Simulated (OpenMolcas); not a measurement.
**A workflow on [VH11SO5]+ ([V(SH)(H2O)5]+)**

We compute a series of 11 runs (ROHF/ANO-RCC-MB, CASSCF(3,7)/ANO-RCC-VDZ, CASPT2(3,7)/ANO-RCC-VDZ, SC-NEVPT2(3,7)/ANO-RCC-VDZ, MC-PDFT[tBLYP](3,7)/ANO-RCC-VDZ) of H11O5SV. 

Program for the calculation: OpenMolcas 26.06.

### Step 1. The structure to begin with

[VH11SO5]+: 18 atoms, total charge +1, spin state quartet. SMILES: `[OH2]->[V+](<-[OH2])(<-[OH2])(<-[OH2])(<-[OH2])[SH]`. Geometry: a GFN2-xTB relaxation, a rough one for these elements and not checked as a minimum. This is one conformer, not always the lowest.

Some bond lengths: V1–S2 2.319 Å, V1–O4 2.403 Å, V1–O7 2.143 Å, V1–O10 2.175 Å, V1–O13 2.175 Å, V1–O16 2.174 Å, S2–H3 1.326 Å, O4–H5 0.963 Å, O4–H6 0.963 Å, O7–H8 0.968 Å, O7–H9 0.969 Å, O10–H11 0.969 Å, O10–H12 0.967 Å, O13–H14 0.971 Å, O13–H15 0.967 Å, O16–H17 0.970 Å. Some angles: S2–V1–O4 175.5°, S2–V1–O7 95.3°, S2–V1–O10 87.7°, S2–V1–O13 89.5°, S2–V1–O16 90.6°, O4–V1–O7 80.3°, O4–V1–O10 96.7°, O4–V1–O13 91.6°, O4–V1–O16 88.3°, O7–V1–O10 176.8°.

### Step 2. A single-point energy at ROHF/ANO-RCC-MB (DKH2) (run 1)

coord.xyz

```xyz
18

V     -0.054900     0.019110     0.121720
S     -0.178660    -0.004550     2.437150
H      1.039500    -0.460670     2.696480
O      0.255640    -0.007570    -2.260960
H     -0.060890     0.747990    -2.767590
H     -0.069520    -0.795310    -2.710210
O      2.086170    -0.017110     0.036760
H      2.488890     0.681310     0.573260
H      2.339940     0.157050    -0.881900
O     -2.228000     0.096510     0.092470
H     -2.511350     0.183130     1.015520
H     -2.648200    -0.707160    -0.243510
O      0.015700     2.192670     0.167070
H     -0.021210     2.403900     1.113960
H     -0.739330     2.637560    -0.240800
O     -0.139270    -2.152360     0.071110
H     -0.262850    -2.413770     0.997450
H      0.688340    -2.560720    -0.217990
```

step1.input

```
>>> EXPORT MOLCAS_PRINT=2

&GATEWAY
 Coord = coord.xyz
 Basis = ANO-RCC-MB
 Group = NoSym

&SEWARD

&SCF
 UHF
 Charge = 1
 Spin = 4
 PrOrbitals = 1 2

&RASSCF
 FileOrb = $Project.UnaOrb
 Spin = 4
 Nactel = 3 0 0
 Inactive = 43
 Ras2 = 3
 OutOrbitals = Canonical
 OrbListing = NoCore
```

Run with:

```sh
export MOLCAS_MEM=1860
pymolcas step1.input > step1.log
```

What it wrote (excerpt; [...] marks lines left out):

```text
--- Start Module: gateway ---
[...]
--- Stop Module: gateway /rc=_RC_ALL_IS_WELL_ ---
[...]
      Basis functions           63
[...]
--- Start Module: scf ---
[...]
       Convergence after  21 Iterations
[...]
::    Total SCF energy                              -1727.3510101928
[...]
      Total spin, S                                     1.5015753729
[...]
--- Stop Module: scf /rc=_RC_ALL_IS_WELL_ ---
[...]
--- Start Module: rasscf ---
[...]
      Number of active orbitals                  3
[...]
      Spin quantum number                      1.5
[...]
      Active orbitals                            3
[...]
      Number of CSFs                             1
[...]
      Number of root(s) required                 1
[...]
      Convergence after  9 iterations
[...]
      printout of CI-coefficients larger than  0.05 for root  1
      energy=   -1727.349814
      conf/sym  111     Coeff  Weight
             1  uuu   1.00000 1.00000
      Natural orbitals and occupation numbers for root  1
      sym 1:   1.000000   1.000000   1.000000
      ************************************************************************************************************************
      *                                                    Final results                                                     *
[...]
::    RASSCF root number  1 Total energy:  -1727.34981357
[...]
      Total electronic charge=   89.000000
      Total            charge=    1.000000
[...]
      Dipole Moment (debye):
      Origin of the operator (angstrom)=   -0.0484    0.0143    0.3056
                   X= -2.0726E-01               Y= -4.5580E-03               Z= -8.2393E+00           Total=  8.2419E+00
      Center of Charge (angstrom)
[...]
--- Stop Module: rasscf /rc=_RC_ALL_IS_WELL_ ---
[...]
```

It took 18 s on 1 thread of Arm Neoverse V2, shared host; peak memory 0.41 GiB.

### Step 3. The excited states at CASSCF(3,7)/ANO-RCC-VDZ (DKH2, RICD fitting, 10 states averaged) (run 2)

coord.xyz is that of step 2.

step2.inp

```
* H11O5SV CASSCF

&GATEWAY
 Coord=coord.xyz
 Basis=ANO-RCC-MB
 Group=NoSym

&SEWARD

&RASSCF
 FileOrb=$CurrDir/step1.RasOrb
 Alter=3
 1 47 51
 1 49 52
 1 50 53
 Spin=4
 Nactel=3 0 0
 Inactive=43
 Ras2=7
 CIRoot=10 10 1
 OrbListing=Nothing
>>> COPY $Project.RunFile RUNFIL1
>>> COPY $Project.RasOrb INPORB

&GATEWAY
 Coord=coord.xyz
 Basis=ANO-RCC-VDZ
 Group=NoSym
 RICD

&SEWARD
>>> COPY $Project.RunFile RUNFIL2

&EXPBAS

&RASSCF
 FileOrb=$Project.ExpOrb
 Spin=4
 Nactel=3 0 0
 Inactive=43
 Ras2=7
 CIRoot=10 10 1
 OrbListing=NoCore
```

Run with:

```sh
export MOLCAS_MEM=1860
pymolcas step2.inp > step2.log
```

What it wrote:

```text
--- Start Module: gateway ---

                                              &GATEWAY

                       available to each process: 1.9 GB of memory, 1 thread

++    Symmetry information:
      ---------------------

                    Character Table for C1

                             E
                    a        1  x, y, xy, Rz, z, xz, Ry, yz, Rx, I
--

++    Basis set information:
      ----------------------

      Basis set label: V.ANO-RCC...4S3P1D.

      Electronic valence basis set:
      ------------------
      Associated Effective Charge  23.000000 au
      Associated Actual Charge     23.000000 au
      Nuclear Model: Point charge

      Shell  nPrim  nBasis  Cartesian Spherical Contaminant
         s      21       4        X
         p      15       3        X
         d      10       1                 X

      Basis set label: S.ANO-RCC...3S2P.

      Electronic valence basis set:
      ------------------
      Associated Effective Charge  16.000000 au
      Associated Actual Charge     16.000000 au
      Nuclear Model: Point charge

      Shell  nPrim  nBasis  Cartesian Spherical Contaminant
         s      17       3        X
         p      12       2        X

      Basis set label: H.ANO-RCC...1S.

      Electronic valence basis set:
      ------------------
      Associated Effective Charge   1.000000 au
      Associated Actual Charge      1.000000 au
      Nuclear Model: Point charge

      Shell  nPrim  nBasis  Cartesian Spherical Contaminant
         s       8       1        X

      Basis set label: O.ANO-RCC...2S1P.

      Electronic valence basis set:
      ------------------
      Associated Effective Charge   8.000000 au
      Associated Actual Charge      8.000000 au
      Nuclear Model: Point charge

      Shell  nPrim  nBasis  Cartesian Spherical Contaminant
         s      14       2        X
         p       9       1        X

      Basis set label: H.ANO-RCC...1S.

      Electronic valence basis set:
      ------------------
      Associated Effective Charge   1.000000 au
      Associated Actual Charge      1.000000 au
      Nuclear Model: Point charge

      Shell  nPrim  nBasis  Cartesian Spherical Contaminant
         s       8       1        X

      Basis set label: O.ANO-RCC...2S1P.

      Electronic valence basis set:
      ------------------
      Associated Effective Charge   8.000000 au
      Associated Actual Charge      8.000000 au
      Nuclear Model: Point charge

      Shell  nPrim  nBasis  Cartesian Spherical Contaminant
         s      14       2        X
         p       9       1        X

      Basis set label: H.ANO-RCC...1S.

      Electronic valence basis set:
      ------------------
      Associated Effective Charge   1.000000 au
      Associated Actual Charge      1.000000 au
      Nuclear Model: Point charge

      Shell  nPrim  nBasis  Cartesian Spherical Contaminant
         s       8       1        X

      Basis set label: O.ANO-RCC...2S1P.

      Electronic valence basis set:
      ------------------
      Associated Effective Charge   8.000000 au
      Associated Actual Charge      8.000000 au
      Nuclear Model: Point charge

      Shell  nPrim  nBasis  Cartesian Spherical Contaminant
         s      14       2        X
         p       9       1        X

      Basis set label: H.ANO-RCC...1S.

      Electronic valence basis set:
      ------------------
      Associated Effective Charge   1.000000 au
      Associated Actual Charge      1.000000 au
      Nuclear Model: Point charge

      Shell  nPrim  nBasis  Cartesian Spherical Contaminant
         s       8       1        X

      Basis set label: O.ANO-RCC...2S1P.

      Electronic valence basis set:
      ------------------
      Associated Effective Charge   8.000000 au
      Associated Actual Charge      8.000000 au
      Nuclear Model: Point charge

      Shell  nPrim  nBasis  Cartesian Spherical Contaminant
         s      14       2        X
         p       9       1        X

      Basis set label: H.ANO-RCC...1S.

      Electronic valence basis set:
      ------------------
      Associated Effective Charge   1.000000 au
      Associated Actual Charge      1.000000 au
      Nuclear Model: Point charge

      Shell  nPrim  nBasis  Cartesian Spherical Contaminant
         s       8       1        X

      Basis set label: O.ANO-RCC...2S1P.

      Electronic valence basis set:
      ------------------
      Associated Effective Charge   8.000000 au
      Associated Actual Charge      8.000000 au
      Nuclear Model: Point charge

      Shell  nPrim  nBasis  Cartesian Spherical Contaminant
         s      14       2        X
         p       9       1        X

      Basis set label: H.ANO-RCC...1S.

      Electronic valence basis set:
      ------------------
      Associated Effective Charge   1.000000 au
      Associated Actual Charge      1.000000 au
      Nuclear Model: Point charge

      Shell  nPrim  nBasis  Cartesian Spherical Contaminant
         s       8       1        X
--

++    Molecular structure info:
      -------------------------

                    ************************************************
                    **** Cartesian Coordinates / bohr, angstrom ****
                    ************************************************

[... 120 lines left out ...]
      weights                                0.100 0.100 0.100 0.100 0.100 0.100 0.100 0.100 0.100 0.100
[... 54 lines left out ...]
      printout of CI-coefficients larger than  0.05 for root  1
[... 10 lines left out ...]
      energy=   -1727.294377
[... 9 lines left out ...]
      conf/sym  1111111     Coeff  Weight
[... 17 lines left out ...]
      printout of CI-coefficients larger than  0.05 for root  5
[... 9 lines left out ...]
      energy=   -1727.257903
[... 9 lines left out ...]
      conf/sym  1111111     Coeff  Weight
[... 15 lines left out ...]
      printout of CI-coefficients larger than  0.05 for root  9
[... 9 lines left out ...]
      energy=   -1727.203351
[... 14 lines left out ...]
      Natural orbitals and occupation numbers for root  3
[... 11 lines left out ...]
      Natural orbitals and occupation numbers for root  7
[... 12 lines left out ...]
      *                                                    Final results                                                     *
[... 19 lines left out ...]
::    RASSCF root number  1 Total energy:  -1727.34943323
[... 3 lines left out ...]
::    RASSCF root number  5 Total energy:  -1727.26268604
[... 3 lines left out ...]
::    RASSCF root number  9 Total energy:  -1727.20813202
[... 123 lines left out ...]
      Von Neumann Entropy (Root   2) =  1.67714
[... 243 lines left out ...]
      Von Neumann Entropy (Root   4) =  2.04283
[... 243 lines left out ...]
      Von Neumann Entropy (Root   6) =  2.16669
[... 243 lines left out ...]
      Von Neumann Entropy (Root   8) =  2.06131
[... 243 lines left out ...]
      Von Neumann Entropy (Root  10) =  1.69129
[... 124 lines left out ...]
      Natural orbitals for root   3 are written to the RASORB.3 file
[... 3 lines left out ...]
      Natural orbitals for root   7 are written to the RASORB.7 file
[... 3 lines left out ...]
      Spin density orbitals for root   1 are written to the SPDORB.1 file
[... 3 lines left out ...]
      Spin density orbitals for root   5 are written to the SPDORB.5 file
[... 3 lines left out ...]
      Spin density orbitals for root   9 are written to the SPDORB.9 file
[... 361 lines left out ...]
                                         RASSCF iterations: Energy and convergence statistics
[... 22 lines left out ...]
      energy=   -1727.683528
[... 9 lines left out ...]
      conf/sym  1111111     Coeff  Weight
[... 15 lines left out ...]
      printout of CI-coefficients larger than  0.05 for root  4
[... 9 lines left out ...]
      energy=   -1727.603188
[... 9 lines left out ...]
      conf/sym  1111111     Coeff  Weight
[... 15 lines left out ...]
      printout of CI-coefficients larger than  0.05 for root  8
[... 9 lines left out ...]
      energy=   -1727.551319
[... 9 lines left out ...]
      conf/sym  1111111     Coeff  Weight
[... 15 lines left out ...]
      Natural orbitals and occupation numbers for root  4
[... 11 lines left out ...]
      Natural orbitals and occupation numbers for root  8
[... 12 lines left out ...]
++    Final optimization conditions:
[... 17 lines left out ...]
::    RASSCF root number  2 Total energy:  -1727.63465485
[... 3 lines left out ...]
::    RASSCF root number  6 Total energy:  -1727.59871836
[... 3 lines left out ...]
::    RASSCF root number 10 Total energy:  -1727.54477454
[... 272 lines left out ...]
      Von Neumann Entropy (Root   4) =  2.31862
[... 267 lines left out ...]
      Von Neumann Entropy (Root   6) =  2.27067
[... 267 lines left out ...]
      Von Neumann Entropy (Root   8) =  1.99128
[... 267 lines left out ...]
      Von Neumann Entropy (Root  10) =  1.71482
[... 24 lines left out ...]
      Total electronic charge=   89.000000

      Total            charge=    1.000000
--

      Expectation values of various properties for root number: 10
      -----------------------------------------------------------

++    Molecular properties:
      ---------------------

      Charge (e):
                      =    1.0000
      Dipole Moment (debye):
      Origin of the operator (angstrom)=   -0.0484    0.0143    0.3056
                   X= -1.7640E-01               Y= -1.0995E-01               Z= -8.2422E+00           Total=  8.2449E+00
      Center of Charge (angstrom)
                     X=   -0.08512190               Y=   -0.00855613               Z=   -1.41040711
      Quadrupole Moment (debye*angstrom):
      Origin of the operator (angstrom)=   -0.0484    0.0143    0.3056
                  XX= -4.2669E+01              XY= -9.6186E-01              XZ=  2.9209E+00              YY= -4.1613E+01
                  YZ=  3.5975E-01              ZZ= -5.3773E+01
      In traceless form (debye*angstrom)
                  XX=  5.0243E+00              XY= -1.4428E+00              XZ=  4.3814E+00              YY=  6.6076E+00
                  YZ=  5.3963E-01              ZZ= -1.1632E+01
--

      Mulliken spin population analysis for root number: 10
      ---------------------------------------------------

++    Molecular charges:
      ------------------

      Mulliken spin population per centre and basis function type
      ---------------------------------------------------

                V1      S2      H3      O4      H5      H6      O7      H8      H9      O10     H11     H12
      1s       0.0000  0.0000  0.0014 -0.0000 -0.0002  0.0001 -0.0000 -0.0002  0.0003 -0.0000 -0.0003  0.0001
      2s      -0.0000 -0.0000 -0.0002  0.0019 -0.0004 -0.0003  0.0027 -0.0007 -0.0003  0.0023 -0.0006 -0.0005
      2px      0.0000 -0.0000  0.0000  0.0004  0.0000  0.0000  0.0118  0.0000  0.0000  0.0108  0.0000  0.0000
[... 24 lines of this table left out ...]
      Total    2.9286  0.0455  0.0012  0.0008 -0.0005 -0.0002  0.0083 -0.0009  0.0000  0.0075 -0.0009 -0.0004

                O13     H14     H15     O16     H17     H18
      1s      -0.0000  0.0001  0.0005 -0.0000  0.0004  0.0007
      2s       0.0030 -0.0005 -0.0004  0.0024 -0.0004 -0.0006
      2px      0.0009  0.0000  0.0000  0.0001  0.0000  0.0000
[... 24 lines of this table left out ...]
      Total    0.0054 -0.0004  0.0001  0.0058 -0.0000  0.0001

      Total electronic spin=    3.000000
--

      LoProp population analysis for root number: 10
      -----------------------------------------------

++    LoProp analysis:
      ----------------

++    Static properties:
      ------------------

      LoProp Charges per center

                   V1       S2       H3       O4       H5       H6       O7       H8       H9       O10
      Nuclear     23.0000  16.0000   1.0000   8.0000   1.0000   1.0000   8.0000   1.0000   1.0000   8.0000
      Electronic -21.5987 -16.8088  -0.9083  -8.6712  -0.6374  -0.6382  -8.6609  -0.6310  -0.6364  -8.6658

      Total        1.4013  -0.8088   0.0917  -0.6712   0.3626   0.3618  -0.6609   0.3690   0.3636  -0.6658

                   H11      H12      O13      H14      H15      O16      H17      H18
      Nuclear      1.0000   1.0000   8.0000   1.0000   1.0000   8.0000   1.0000   1.0000
      Electronic  -0.6269  -0.6366  -8.6708  -0.6285  -0.6421  -8.6685  -0.6296  -0.6401

      Total        0.3731   0.3634  -0.6708   0.3715   0.3579  -0.6685   0.3704   0.3599
--

      Natural Bond Order analysis for root number: 10

++    Natural Bond Order analysis
      ---------------------------
      Based on LoProp computed density
      -------------------------------------------------------------------------------------
      Atom A       Atom B       Bond Order
      -------------------------------------------------------------------------------------
      NBO located      0.973 non-bonded electrons on atom V1
      NBO located      0.991 non-bonded electrons on atom V1
      NBO located      0.986 non-bonded electrons on atom V1
      NBO located      0.987 non-bonded electrons on atom V1
      NBO located      0.999 non-bonded electrons on atom V1
      NBO located      1.000 non-bonded electrons on atom V1
      NBO located      1.000 non-bonded electrons on atom V1
      NBO located      1.000 non-bonded electrons on atom V1
      NBO located      1.000 non-bonded electrons on atom V1
      NBO located      0.998 non-bonded electrons on atom S2
      NBO located      1.000 non-bonded electrons on atom S2
      NBO located      1.000 non-bonded electrons on atom S2
      NBO located      1.000 non-bonded electrons on atom S2
      NBO located      0.999 non-bonded electrons on atom S2
      NBO located      1.000 non-bonded electrons on atom O4
      NBO located      1.000 non-bonded electrons on atom O7
      NBO located      1.000 non-bonded electrons on atom O10
      NBO located      1.000 non-bonded electrons on atom O13
      NBO located      1.000 non-bonded electrons on atom O16
      The remaining   28.424 electrons are to be considered as diffuse
--

--

      Average orbitals are written to the RASORB file
      Natural orbitals for root   1 are written to the RASORB.1 file
      Natural orbitals for root   2 are written to the RASORB.2 file
      Natural orbitals for root   3 are written to the RASORB.3 file
      Natural orbitals for root   4 are written to the RASORB.4 file
      Natural orbitals for root   5 are written to the RASORB.5 file
      Natural orbitals for root   6 are written to the RASORB.6 file
      Natural orbitals for root   7 are written to the RASORB.7 file
      Natural orbitals for root   8 are written to the RASORB.8 file
      Natural orbitals for root   9 are written to the RASORB.9 file
      Natural orbitals for root  10 are written to the RASORB.10 file
      Spin density orbitals for root   1 are written to the SPDORB.1 file
      Spin density orbitals for root   2 are written to the SPDORB.2 file
      Spin density orbitals for root   3 are written to the SPDORB.3 file
      Spin density orbitals for root   4 are written to the SPDORB.4 file
      Spin density orbitals for root   5 are written to the SPDORB.5 file
      Spin density orbitals for root   6 are written to the SPDORB.6 file
      Spin density orbitals for root   7 are written to the SPDORB.7 file
      Spin density orbitals for root   8 are written to the SPDORB.8 file
      Spin density orbitals for root   9 are written to the SPDORB.9 file
      Spin density orbitals for root  10 are written to the SPDORB.10 file

--- Stop Module: rasscf /rc=_RC_ALL_IS_WELL_ ---
           step2.rasscf.molden.7 step2.rasscf.molden.8 step2.rasscf.molden.9 step2.rasscf.molden.10 step2.LoProp.molden step2.RasOrb step2.RasOrb.1 step2.RasOrb.2 step2.RasOrb.3
           step2.RasOrb.4 step2.RasOrb.5 step2.RasOrb.6 step2.RasOrb.7 step2.RasOrb.8 step2.RasOrb.9 step2.RasOrb.10 step2.rasscf.h5 step2.SpdOrb.1 step2.SpdOrb.2 step2.SpdOrb.3
           step2.SpdOrb.4 step2.SpdOrb.5 step2.SpdOrb.6 step2.SpdOrb.7 step2.SpdOrb.8 step2.SpdOrb.9 step2.SpdOrb.10 xmldump
--- Module rasscf spent 17 seconds ---

.##################.
.# Happy landing! #.
.##################.

    Timing: Wall=42.26 User=39.60 System=2.33
```

Wall time 43 s (1 thread of Arm Neoverse V2, shared host); peak memory 0.41 GiB.

The roots found:

```tsv
excited state	energy (eV)
1	1.330
2	1.382
3	1.501
4	2.186
5	2.308
6	2.332
7	3.536
8	3.598
9	3.776
```

[end of part 1 of 2]
